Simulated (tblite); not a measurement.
# C5H13AlO: the cost of one run

The runs use tblite 0.8.0 and PySCF 2.14.0, with density-fitted response routines of our own; the level of theory stands in each step. All values are computed, except where a source is named. Atoms count from 0, in the outputs and in this text.

## Step 1: Starting geometry

20 atoms, charge 0, multiplicity 1; geometry from: force field or distance geometry start.

Bonds of the start (Å): C0–C1 1.32, C1–C2 1.49, C1–Al3 1.98, Al3–O4 1.80, O4–C5 1.38, O4–C6 1.37, C0–H7 1.10, C0–H8 1.08, C2–H9 1.11, C2–H10 1.13, C2–H11 1.11, Al3–H12 1.62, Al3–H13 1.60, C5–H14 1.12, C5–H15 1.08, C5–H16 1.11, C6–H17 1.10, C6–H18 1.11, C6–H19 1.12.

## Step 2: Optimising the geometry with GFN2-xTB

The job: settings as JSON, then the geometry in Å.

```
{"job": {"kind": "relax", "xc": "GFN2-xTB", "basis": "xTB"}, "charge": 0, "multiplicity": 1}
C      1.592800     0.498300    -1.826600
C      1.669800     0.194200    -0.544200
C      2.898200     0.581000     0.210800
Al     0.169200    -0.781800     0.312400
O     -1.441100    -0.183000    -0.218100
C     -2.391200    -1.172400    -0.060700
C     -1.860800     1.009600     0.320100
H      0.707700     0.236400    -2.424600
H      2.376200     1.030800    -2.347500
H      2.667600     0.933500     1.242300
H      3.347800     1.434500    -0.373700
H      3.607200    -0.264900     0.279900
H      0.267500    -2.314800    -0.198800
H      0.388700    -0.797600     1.898000
H     -2.622500    -1.371200     1.021600
H     -3.318500    -0.916100    -0.558900
H     -1.983600    -2.117000    -0.464100
H     -1.117400     1.809000     0.200100
H     -2.188900     0.901600     1.379600
H     -2.773700     1.300600    -0.260400
```

The run is started by

```
OMP_NUM_THREADS=1 python probes_run.py task.json out
```

One launch serves the whole session: the jobs run in the order shown.

**Question.** How long does this first job take on 1 thread of Arm Neoverse V1, shared host, and how much memory does it need?

About 1.3 s, with a peak of 0.17 GiB.
